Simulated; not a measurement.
**MgSc2Br: from a guess to a relaxed structure**

Where does this trial cell of MgSc2Br go when cell and atoms are let free?

Method: DFT PBE, scalar-relativistic, plane waves, PAW.

### 1 Starting point

The structure is hexagonal, space group P6/mmm (No. 191). Conventional cell: a = 4.839 Å, b = 4.839 Å, c = 4.803 Å, α = 90.00°, β = 90.00°, γ = 120.00°. Mg (site symmetry 6/mmm) is surrounded by 2 Br at 2.40 Å. Sc (site symmetry -6m2) has 3 Mg at 2.79 Å and 3 Sc at 2.79 Å in its first shell of neighbours. Br (site symmetry 6/mmm) has 2 Mg at 2.40 Å in its first shell of neighbours.

Structure file:

```
Mg Sc Br
1.0
     4.83909    0.00000    0.00000
    -2.41954    4.19077    0.00000
     0.00000    0.00000    4.80269
Mg Sc Br
1 2 1
Direct
  0.00000 0.00000 0.00000
  0.33333 0.66667 0.00000
  0.66667 0.33333 0.00000
  0.00000 0.00000 0.50000
```

Recipe of the guess: random cell by space group and Wyckoff sites (P6/mmm, No. 191). Its size is a rough estimate.

### 2 A first look at the guess

Contents of input.yaml:

```yaml
crystal:
  lattice:
    - [4.83908712, 0.0, 0.0]
    - [-2.41954356, 4.19077238, 0.0]
    - [0.0, 0.0, 4.80269391]
  atoms:
    - { symbol: Mg, position: [0.0, 0.0, 0.0] }
    - { symbol: Sc, position: [0.33333333, 0.66666667, 0.0] }
    - { symbol: Sc, position: [0.66666667, 0.33333333, 0.0] }
    - { symbol: Br, position: [0.0, 0.0, 0.5] }
basis:
  ecutwfc: 420
kpoints:
  mp_grid: { grid: [6, 6, 4] }
hamiltonian:
  xc: pbe
scf:
  occupations: { method: gaussian, width: 0.1 }
  lower_state_search: "off"
output:
  forces: true
  stress: true
  eigenvalues: true
```

On the command line:

```bash
$ dft run input.yaml --threads 1 --pin off --max-ram 2560MiB --backend cpu --events-out ev --progress --plain --runs-dir out
```

The log of the run, shortened:

```text
Warning: RAYON_NUM_THREADS=1 ignored (pool sized by the plan → 1); use --threads N
[...]
Pseudopotentials: kind: paw
Pseudopotential: Mg, paw, valence charge 10, recommended cutoff 420 eV (normal), Mg.paw
Pseudopotential: Sc, paw, valence charge 11, recommended cutoff 420 eV (normal), Sc.paw
Pseudopotential: Br, paw, valence charge 7, recommended cutoff 420 eV (normal), Br.paw
Functional definition: PBE
[...]
Crystal: 4 atoms, lattice volume = 97.396 Å³
Basis set: ecut = 420 eV, 1871 PW (Γ), exchange–correlation on 72×72×72 points (8 copies of the dense FFT grid, shifted against one another)
Bands: 24, of which v1, the nominal top of the filled ones, is band 20 counted from 1 (19 counted from 0)
Symmetry: 24 space group operations
Space group: P6/mmm (ITA 191), of the structure as read, at distance tolerance 4.6e-5 Å
k-points: 21 of 144
[...]
SCF iter   1: F=—  HF=-8975.149360 eV  |F-HF|=—  |Δ(HF+E_count)|=         —  Δρ=6.22e-3  dr2=4.89e-2  ethr=1.77e-3  ⟨swp⟩=5.4  Hψ=2094  notcnv=0
[...]
SCF iter   8: F=-8975.141824 eV  HF=-8975.141824 eV  |F-HF|=4.03e-9  |Δ(HF+E_count)|=   7.73e-8  Δρ=5.31e-6  dr2=4.26e-8  ethr=2.56e-10  ⟨swp⟩=6.2  Hψ=2169  notcnv=0
[...]
SCF converged after 8 iterations
Free energy (F): -8975.141824 eV
[...]
E sigma→0 (E₀):  -8975.133579 eV
Entropy (-TS):   -0.016490 eV (-4.123 meV/atom)
Fermi energy:    8.198784 eV
[...]
--- Forces (eV/Å), atoms counted from 1 ---
  atom   1  Mg     0.00000000     0.00000000     0.00000000
  atom   2  Sc    -0.00000000     0.00000000     0.00000000
  atom   3  Sc     0.00000000    -0.00000000     0.00000000
  atom   4  Br     0.00000000    -0.00000000     0.00000000
[...]
--- Stress (GPa, compression-positive) ---
       16.601754      -0.000000       0.000000
       -0.000000      16.601754       0.000000
        0.000000       0.000000      13.688447
  P = ⅓ Tr σ = 15.6307 GPa (156.307 kbar)
--- Band table (eV; the first three rows and the last of 21) ---
  k-point 0: bands = ["-66.9868", "-41.3424", "-41.1629", "-33.8022", "-33.7228", "-33.7228", "-20.2631", "-20.1360", "-20.1360", "-20.1109", "-19.5785", "-19.5785", "-8.8291", "2.1592", "3.3544", "3.3544", "3.9389", "7.5676", "8.4131", "8.4131", "8.8724", "8.8724", "9.1544", "9.1544"]
[...]
```

Wall time 5.8 s (1 thread of Arm Neoverse N1, shared host); peak memory 0.36 GiB.

The probe gives pressure 15.6 GPa, largest force 0.00 eV/Å, gap on this mesh none (metal). A cheap, loose relaxation comes first.

### 3 Coarse relaxation

Edit input.yaml of step 2 so:

```diff
@@ -23 +23,6 @@
   eigenvalues: true
+relax:
+  adjacent_minimum: "off"
+  f_tol: 0.04
+  max_steps: 70
+  cell: { stress_tol: 0.4 }
```

On the command line:

```bash
$ dft run input.yaml --threads 1 --pin off --max-ram 2560MiB --backend cpu --events-out ev --progress --plain --runs-dir out
```

The log of the run:

```text
Warning: RAYON_NUM_THREADS=1 ignored (pool sized by the plan → 1); use --threads N
Engine: dft, aarch64-unknown-linux-gnu
Pseudopotentials: kind: paw
Pseudopotential: Mg, paw, valence charge 10, recommended cutoff 420 eV (normal), Mg.paw
Pseudopotential: Sc, paw, valence charge 11, recommended cutoff 420 eV (normal), Sc.paw
Pseudopotential: Br, paw, valence charge 7, recommended cutoff 420 eV (normal), Br.paw
Functional definition: PBE
  parameter kappa = 0.804
  parameter beta = 0.06672455060314922
  exchange = pbe_x(kappa = kappa, mu = beta*pi^2/3)
  correlation = pbe_c(beta = beta)
Crystal: 4 atoms, lattice volume = 97.396 Å³
Basis set: ecut = 420 eV, 1871 PW (Γ), exchange–correlation on 72×72×72 points (8 copies of the dense FFT grid, shifted against one another)
Bands: 24, of which v1, the nominal top of the filled ones, is band 20 counted from 1 (19 counted from 0)
Symmetry: 24 space group operations
Space group: P6/mmm (ITA 191), of the structure as read, at distance tolerance 4.6e-5 Å
k-points: 21 of 144
Non-local potential: Mg, projectors of the file, l = 0: 3, l = 1: 2, l = 2: 1
Non-local potential: Sc, projectors of the file, l = 0: 3, l = 1: 2, l = 2: 3, l = 3: 1
Non-local potential: Br, projectors of the file, l = 0: 2, l = 1: 2, l = 2: 2
PAW form: soft (Blöchl's): semilocal exchange-correlation on the pseudo side does not see the compensation charge
PAW one-centre angular grid: Mg, 110 points (default); XC on 64 Gauss nodes
PAW one-centre angular grid: Sc, 590 points (default); XC on 64 Gauss nodes
PAW one-centre angular grid: Br, 110 points (default); XC on 64 Gauss nodes
Initial density: superposition of atomic densities (neutral atoms: chi_scale 0, normalization atom), corrected by the library's trained network
Initial wavefunctions: pseudopotential atomic-orbital guess
Functional: x = pbe(κ = 0.804, μ = 0.2195149727645171), c = pbe(β = 0.06672455060314922)
SCF iter   1: F=—  HF=-8975.149360 eV  |F-HF|=—  |Δ(HF+E_count)|=         —  Δρ=6.22e-3  dr2=4.89e-2  ethr=1.77e-3  ⟨swp⟩=5.4  Hψ=2093  notcnv=0
preconditioner: auto → Kerker (q_TF=auto, 2.342 Å⁻¹)  [metal: Δε(μ)=0.063 eV  Ē_g=3.918 eV  σ=0.100 eV  W_gap=0.34  n_scr=20 (ndim 8)  ℏωp=13.6 eV  f_vac=0.000  D(μ)=4.51/eV (n_scr^D=28)]
SCF iter   2: F=—  HF=-8975.142969 eV  |F-HF|=—  |Δ(HF+E_count)|=   6.39e-3  Δρ=3.16e-3  dr2=1.10e-2  ethr=1.25e-4  ⟨swp⟩=1.4  Hψ=680  notcnv=0
SCF iter   3: F=—  HF=-8975.141796 eV  |F-HF|=—  |Δ(HF+E_count)|=   1.17e-3  Δρ=9.11e-4  dr2=1.31e-3  ethr=2.81e-5  ⟨swp⟩=2.1  Hψ=625  notcnv=0
SCF iter   4: F=—  HF=-8975.141748 eV  |F-HF|=—  |Δ(HF+E_count)|=   4.73e-5  Δρ=2.91e-4  dr2=1.15e-4  ethr=3.37e-6  ⟨swp⟩=2.0  Hψ=627  notcnv=0
SCF iter   5: F=—  HF=-8975.141790 eV  |F-HF|=—  |Δ(HF+E_count)|=   4.16e-5  Δρ=1.05e-4  dr2=2.58e-5  ethr=2.95e-7  ⟨swp⟩=2.0  Hψ=706  notcnv=0
SCF iter   6: F=—  HF=-8975.141825 eV  |F-HF|=—  |Δ(HF+E_count)|=   3.47e-5  Δρ=3.62e-5  dr2=3.83e-6  ethr=6.61e-8  ⟨swp⟩=2.2  Hψ=787  notcnv=0
SCF iter   7: F=—  HF=-8975.141825 eV  |F-HF|=—  |Δ(HF+E_count)|=   2.59e-8  Δρ=1.71e-5  dr2=4.86e-7  ethr=9.83e-9  ⟨swp⟩=2.0  Hψ=915  notcnv=0
SCF iter   8: F=-8975.141824 eV  HF=-8975.141824 eV  |F-HF|=4.13e-9  |Δ(HF+E_count)|=   7.80e-8  Δρ=5.31e-6  dr2=4.26e-8  ethr=2.56e-10  ⟨swp⟩=6.3  Hψ=2181  notcnv=0
SCF 1 converged in 8 iterations: F = -8975.141824 eV  dr2 = 4.26e-8
relax step   1: F+E_penalty+E_count = -8975.14182445 eV  Δ(F+E_penalty+E_count) = +0.000e0 eV  max|allowed force component| = 4.626e-17 eV/Å  Δτ_max = 0.0000 Å  P = +15.631 GPa  Ω = 97.396 Å³  (8 SCF iters, dr2 threshold 1.00e-7 eV, accepted)
Crystal: 4 atoms, lattice volume = 110.484 Å³
Basis set: ecut = 420 eV, 2159 PW (Γ), exchange–correlation on 72×72×72 points (8 copies of the dense FFT grid, shifted against one another)
Initial density: handed on by an earlier stage of this run
Initial wavefunctions: those handed on with the density
SCF iter   1: F=—  HF=-8976.383904 eV  |F-HF|=—  |Δ(HF+E_count)|=         —  Δρ=1.81e-2  dr2=1.29e0  ethr=3.10e-3  ⟨swp⟩=7.1  Hψ=2224  notcnv=0
preconditioner: auto → LDOS  [metal: Δε(μ)=0.036 eV  Ē_g=3.993 eV  σ=0.100 eV  W_gap=0.20  n_scr=20 (ndim 8)  ℏωp=12.7 eV  f_vac=0.011  D(μ)=3.47/eV (n_scr^D=20)  β→1.0]
SCF iter   2: F=—  HF=-8976.116484 eV  |F-HF|=—  |Δ(HF+E_count)|=   2.67e-1  Δρ=1.09e-2  dr2=1.69e-1  ethr=3.10e-3  ⟨swp⟩=2.0  Hψ=898  notcnv=0  defer=1
SCF iter   3: F=—  HF=-8976.095475 eV  |F-HF|=—  |Δ(HF+E_count)|=   2.10e-2  Δρ=2.62e-3  dr2=2.28e-2  ethr=4.34e-4  ⟨swp⟩=2.0  Hψ=906  notcnv=0  defer=1
SCF iter   4: F=—  HF=-8976.092355 eV  |F-HF|=—  |Δ(HF+E_count)|=   3.12e-3  Δρ=4.83e-4  dr2=8.27e-4  ethr=5.83e-5  ⟨swp⟩=1.9  Hψ=624  notcnv=0  defer=1
SCF iter   5: F=—  HF=-8976.092353 eV  |F-HF|=—  |Δ(HF+E_count)|=   1.26e-6  Δρ=1.24e-4  dr2=1.81e-5  ethr=2.12e-6  ⟨swp⟩=2.0  Hψ=754  notcnv=0  defer=1
SCF iter   6: F=—  HF=-8976.092386 eV  |F-HF|=—  |Δ(HF+E_count)|=   3.23e-5  Δρ=3.84e-5  dr2=1.05e-6  ethr=4.65e-8  ⟨swp⟩=2.0  Hψ=926  notcnv=0  defer=1
SCF iter   7: F=-8976.092386 eV  HF=-8976.092386 eV  |F-HF|=4.05e-8  |Δ(HF+E_count)|=   1.77e-7  Δρ=8.71e-6  dr2=1.60e-7  ethr=1.03e-9  ⟨swp⟩=7.2  Hψ=2371  notcnv=0
SCF 2 converged in 7 iterations: F = -8976.092386 eV  dr2 = 1.60e-7
relax step   2: F+E_penalty+E_count = -8976.09238581 eV  Δ(F+E_penalty+E_count) = -9.506e-1 eV  max|allowed force component| = 2.017e-17 eV/Å  Δτ_max = 0.0000 Å  P = +8.131 GPa  Ω = 110.484 Å³  energy of the carried Pulay correction = -1.627e-3 eV  (7 SCF iters, dr2 threshold 4.00e-7 eV, accepted)
Crystal: 4 atoms, lattice volume = 124.862 Å³
Basis set: ecut = 420 eV, 2435 PW (Γ), exchange–correlation on 72×72×72 points (8 copies of the dense FFT grid, shifted against one another)
iter 1 solved again at ethr=2.74e-3 eV; its pass at ethr=3.10e-3 eV (dr2=1.07e0 eV) is discarded
SCF iter   1: F=—  HF=-8976.839698 eV  |F-HF|=—  |Δ(HF+E_count)|=         —  Δρ=1.55e-2  dr2=1.07e0  ethr=2.74e-3  ⟨swp⟩=1.0  Hψ=2757  notcnv=0
preconditioner: auto → LDOS  [metal: Δε(μ)=0.054 eV  Ē_g=3.687 eV  σ=0.100 eV  W_gap=0.29  n_scr=20 (ndim 8)  ℏωp=12.0 eV  f_vac=0.055  D(μ)=5.10/eV (n_scr^D=40)  β→1.0]
SCF iter   2: F=—  HF=-8976.605503 eV  |F-HF|=—  |Δ(HF+E_count)|=   2.34e-1  Δρ=6.48e-3  dr2=5.99e-2  ethr=2.74e-3  ⟨swp⟩=2.2  Hψ=736  notcnv=0
SCF iter   3: F=—  HF=-8976.599432 eV  |F-HF|=—  |Δ(HF+E_count)|=   6.07e-3  Δρ=2.37e-3  dr2=1.86e-2  ethr=1.54e-4  ⟨swp⟩=2.0  Hψ=1004  notcnv=0
SCF iter   4: F=—  HF=-8976.597901 eV  |F-HF|=—  |Δ(HF+E_count)|=   1.53e-3  Δρ=7.73e-4  dr2=2.89e-3  ethr=4.76e-5  ⟨swp⟩=2.0  Hψ=667  notcnv=0
SCF iter   5: F=—  HF=-8976.597493 eV  |F-HF|=—  |Δ(HF+E_count)|=   4.08e-4  Δρ=1.50e-4  dr2=8.16e-5  ethr=7.40e-6  ⟨swp⟩=2.0  Hψ=681  notcnv=0
SCF iter   6: F=—  HF=-8976.597539 eV  |F-HF|=—  |Δ(HF+E_count)|=   4.59e-5  Δρ=3.12e-5  dr2=1.45e-6  ethr=2.09e-7  ⟨swp⟩=2.0  Hψ=705  notcnv=0
SCF iter   7: F=-8976.597541 eV  HF=-8976.597541 eV  |F-HF|=3.01e-8  |Δ(HF+E_count)|=   1.33e-6  Δρ=9.01e-6  dr2=2.06e-7  ethr=1.03e-9  ⟨swp⟩=7.4  Hψ=2407  notcnv=0
SCF 3 converged in 7 iterations: F = -8976.597541 eV  dr2 = 2.06e-7
relax step   3: F+E_penalty+E_count = -8976.59754053 eV  Δ(F+E_penalty+E_count) = -5.052e-1 eV  max|allowed force component| = 1.850e-17 eV/Å  Δτ_max = 0.0000 Å  P = +3.459 GPa  Ω = 124.862 Å³  energy of the carried Pulay correction = -3.263e-3 eV  (7 SCF iters, dr2 threshold 4.00e-7 eV, accepted)
[... 12 lines left out ...]
relax step   4: F+E_penalty+E_count = -8976.76583641 eV  Δ(F+E_penalty+E_count) = -1.683e-1 eV  max|allowed force component| = 5.551e-17 eV/Å  Δτ_max = 0.0000 Å  P = +0.811 GPa  Ω = 137.135 Å³  energy of the carried Pulay correction = -4.551e-3 eV  (7 SCF iters, dr2 threshold 4.00e-7 eV, accepted)
[... 11 lines left out ...]
relax step   5: F+E_penalty+E_count = -8976.78564095 eV  Δ(F+E_penalty+E_count) = -1.980e-2 eV  max|allowed force component| = 1.850e-17 eV/Å  Δτ_max = 0.0000 Å  P = +0.046 GPa  Ω = 141.954 Å³  energy of the carried Pulay correction = -5.061e-3 eV  (6 SCF iters, dr2 threshold 4.00e-7 eV, accepted)
[... 11 lines left out ...]
relax step   6: F+E_penalty+E_count = -8976.80513078 eV  Δ(F+E_penalty+E_count) = -1.949e-2 eV  max|allowed force component| = 1.850e-17 eV/Å  Δτ_max = 0.0000 Å  P = +0.324 GPa  Ω = 141.954 Å³  stress off target by 6.98e-1 GPa  SCF on the basis re-selected at this cell (its energy is not comparable with the rows above)  (6 SCF iters)
[... 12 lines left out ...]
relax step   7: F+E_penalty+E_count = -8976.81072094 eV  Δ(F+E_penalty+E_count) = -5.590e-3 eV  max|allowed force component| = 3.701e-17 eV/Å  Δτ_max = 0.0000 Å  P = +0.154 GPa  Ω = 144.293 Å³  energy of the carried Pulay correction = -2.715e-4 eV  (6 SCF iters, dr2 threshold 4.00e-7 eV, accepted)
iter 1 solved again at ethr=4.27e-7 eV; its pass at ethr=3.10e-3 eV (dr2=1.66e-4 eV) is discarded
SCF iter   1: F=—  HF=-8976.811056 eV  |F-HF|=—  |Δ(HF+E_count)|=         —  Δρ=3.26e-5  dr2=2.18e-7  ethr=4.27e-7  ⟨swp⟩=3.3  Hψ=3461  notcnv=0
eigensolver tolerance schedule: the retry pair's looser diagonalisation over-reported the residual by 763.60 of it (diagonalisation noise at 0.12 of the residual, at the tolerance the schedule requests for it); recorded, not acted on — ethr = c·dr2/N_el stays at c = 1.0e-1
preconditioner: auto → LDOS  [metal: Δε(μ)=0.012 eV  Ē_g=2.921 eV  σ=0.100 eV  W_gap=0.07  n_scr=20 (ndim 8)  ℏωp=11.1 eV  f_vac=0.121  D(μ)=7.69/eV (n_scr^D=70)  β→1.0]
SCF iter   2: F=—  HF=-8976.810997 eV  |F-HF|=—  |Δ(HF+E_count)|=   5.86e-5  Δρ=4.63e-6  dr2=5.18e-8  ethr=5.58e-10  ⟨swp⟩=3.0  Hψ=1166  notcnv=0
SCF iter   3: F=—  HF=-8976.810997 eV  |F-HF|=—  |Δ(HF+E_count)|=   2.02e-8  Δρ=2.61e-6  dr2=2.38e-8  ethr=1.33e-10  ⟨swp⟩=2.3  Hψ=853  notcnv=0
SCF iter   4: F=—  HF=-8976.810997 eV  |F-HF|=—  |Δ(HF+E_count)|=   4.40e-8  Δρ=1.52e-6  dr2=4.15e-9  ethr=6.09e-11  ⟨swp⟩=2.0  Hψ=652  notcnv=0
SCF iter   5: F=-8976.810997 eV  HF=-8976.810997 eV  |F-HF|=2.38e-9  |Δ(HF+E_count)|=   4.74e-8  Δρ=4.05e-7  dr2=2.04e-10  ethr=6.56e-12  ⟨swp⟩=5.0  Hψ=1836  notcnv=0
SCF 8 converged in 5 iterations: F = -8976.810997 eV  dr2 = 2.04e-10
relax step   8: F+E_penalty+E_count = -8976.81099711 eV  Δ(F+E_penalty+E_count) = -2.762e-4 eV  max|allowed force component| = 7.401e-17 eV/Å  Δτ_max = 0.0000 Å  P = +0.153 GPa  Ω = 144.293 Å³  stress off target by 2.09e-1 GPa  SCF on the basis re-selected at this cell (its energy is not comparable with the rows above)  (5 SCF iters)
basis re-selected at this cell: Δ(F+E_penalty+E_count) = -2.762e-4 eV, ΔP = -0.001 GPa vs the last step (what re-selecting the basis moved, of the pressure what is left beyond the Pulay correction that the steps carried, after the strain that the cell walked since its last selection, with what the two solves' SCF thresholds leave and, on support functions, any second-order correction that the steps lacked; it is no measure of the basis error at this ecutwfc). This SCF's stress stands 2.09e-1 GPa from its target on what of the cell is left free (relax.cell.stress_tol is 4.00e-1 GPa) and its largest allowed force component is 7.40e-17 eV/Å (relax.f_tol is 4.00e-2 eV/Å): within both
SCF converged after 5 iterations
Free energy (F): -8976.810997 eV
Harris-Foulkes:  -8976.810997 eV  (|F-HF|=2.38e-9)
Internal energy: -8976.772572 eV  (E = F + TS)
E sigma→0 (E₀):  -8976.791785 eV
Entropy (-TS):   -0.038425 eV (-9.606 meV/atom)
Fermi energy:    4.520358 eV
--- Per-component energies (eV) ---
  E_band       = -840.801876
  E_kinetic    = 724.683138
  E_local      = -4622.880777  (includes V_loc(G=0)·N_el)
  E_nonlocal   = 335.925982
  E_hartree    = 1693.909539
  E_xc         = -497.703517
  E_vxc        = -393.370880  (∫ρ·V_xc dr)
  E_paw        = -4450.911968  (= ΣΔE_a)
  E_vpaw       = -272.979200  (= ΣTr[D̂ρ^β])
  E_aug_tail   = 0.000014  (compensation charges beyond the density's cutoff)
  E_ewald      = -2159.794983
  E_smearing   = -0.038425  (= −TS)
  E_closure    = 0.000000  (closes the sum)
  Σ components = -8976.810997   (vs F -8976.810997, Δ=0.00e0)
--- Forces (eV/Å), atoms counted from 1 ---
  atom   1  Mg     0.00000000     0.00000000     0.00000000
  atom   2  Sc     0.00000000    -0.00000000    -0.00000000
  atom   3  Sc     0.00000000     0.00000000     0.00000000
  atom   4  Br     0.00000000     0.00000000     0.00000000
  max |Σ_I F_I| component: 9.25e-18 eV/Å
--- Stress (GPa, compression-positive) ---
        0.208578       0.000000       0.000000
       -0.000000       0.208578       0.000000
        0.000000       0.000000       0.041420
  P = ⅓ Tr σ = 0.1529 GPa (1.529 kbar)
--- Band table (eV; the first three rows and the last of 21) ---
  k-point 0: bands = ["-70.9037", "-45.9180", "-45.8711", "-37.6888", "-37.6452", "-37.6452", "-24.8931", "-24.8474", "-24.4427", "-24.4427", "-24.2440", "-24.2440", "-10.9285", "0.1333", "0.4288", "1.0559", "1.0559", "4.3983", "4.4354", "4.4354", "4.9301", "4.9301", "5.0113", "5.0113"]
  k-point 1: bands = ["-70.9037", "-45.9180", "-45.8711", "-37.6888", "-37.6452", "-37.6452", "-24.8932", "-24.8475", "-24.4427", "-24.4427", "-24.2440", "-24.2440", "-10.9203", "-0.6673", "1.0994", "1.0994", "1.5389", "4.2345", "4.2345", "4.5005", "4.8481", "4.8481", "5.0545", "5.0545"]
  k-point 2: bands = ["-70.9037", "-45.9180", "-45.8711", "-37.6888", "-37.6452", "-37.6452", "-24.8933", "-24.8475", "-24.4427", "-24.4427", "-24.2440", "-24.2440", "-10.9120", "-1.0095", "1.1459", "1.1459", "2.3486", "4.0537", "4.0537", "4.4934", "4.7919", "4.7919", "5.0740", "5.0740"]
  k-point 20: bands = ["-70.9037", "-45.8946", "-45.8946", "-37.6888", "-37.6451", "-37.6451", "-24.8704", "-24.8704", "-24.4682", "-24.3440", "-24.3440", "-24.2188", "-10.8995", "-0.4649", "0.8273", "0.8273", "2.8878", "2.8878", "3.7973", "4.2707", "5.2101", "5.2729", "5.2729", "5.3092"]
--- Relaxed structure (6 steps of the walk, 6 accepted, 2 SCFs on fresh bases) ---
  F+E_penalty+E_count = -8976.81099711 eV   max|allowed force component| = 7.401e-17 eV/Å   (the final SCF, on the basis selected at the relaxed cell)
  cell:  # Å, volume = 144.2927 Å³
    - [5.426268361604727, 1.1661038351517894e-33, 0.0]
    - [-2.7131341808023635, 4.699286248901459, 0.0]
    - [0.0, 0.0, 5.658626818844791]
  atoms:
    - { symbol: Mg, position: [-3.762650470918607e-36, -1.2811555434867082e-34, 0.0] }
    - { symbol: Sc, position: [0.33333333333333326, 0.6666666666666665, 0.0] }
    - { symbol: Sc, position: [0.6666666666666666, 0.33333333333333326, 0.0] }
    - { symbol: Br, position: [2.2909612616945185e-34, -3.389886106423262e-34, 0.5] }
```

It took 57 s on 1 thread of Arm Neoverse N1, shared host; peak memory 0.41 GiB.

The steps of the relaxation:

| step | energy from step 1 (eV/cell) | largest force component (eV/Å) | pressure (GPa) | volume (Å³) |
| --- | --- | --- | --- | --- |
| 1 | 0.0000 | 0.0000 | 15.63 | 97.40 |
| 2 | -0.9506 | 0.0000 | 8.13 | 110.48 |
| 3 | -1.4557 | 0.0000 | 3.46 | 124.86 |
| 4 | -1.6240 | 0.0000 | 0.81 | 137.13 |
| 5 | -1.6438 | 0.0000 | 0.05 | 141.95 |
| 6 | -1.6633 | 0.0000 | 0.32 | 141.95 |
| 7 | -1.6689 | 0.0000 | 0.15 | 144.29 |
| 8 | -1.6692 | 0.0000 | 0.15 | 144.29 |

Step 1 is the start. Steps 6, 8 each repeat the geometry before them on a plane-wave basis chosen anew, so the energy can jump there without any move.

|  | before | after | change |
| --- | --- | --- | --- |
| a (Å) | 4.839 | 5.426 | +12.1 % |
| b (Å) | 4.839 | 5.426 | +12.1 % |
| c (Å) | 4.803 | 5.659 | +17.8 % |
| volume (Å³/atom) | 24.35 | 36.07 | +48.2 % |
| shortest distance (Å) | 2.401 | 2.829 | +17.8 % |
| space group (0.01 Å) | P6/mmm | P6/mmm | same |

Forces and stress were held to the start's 24 operations: a distortion of lower symmetry was not tested.

(Continued in part 2 of 2.)
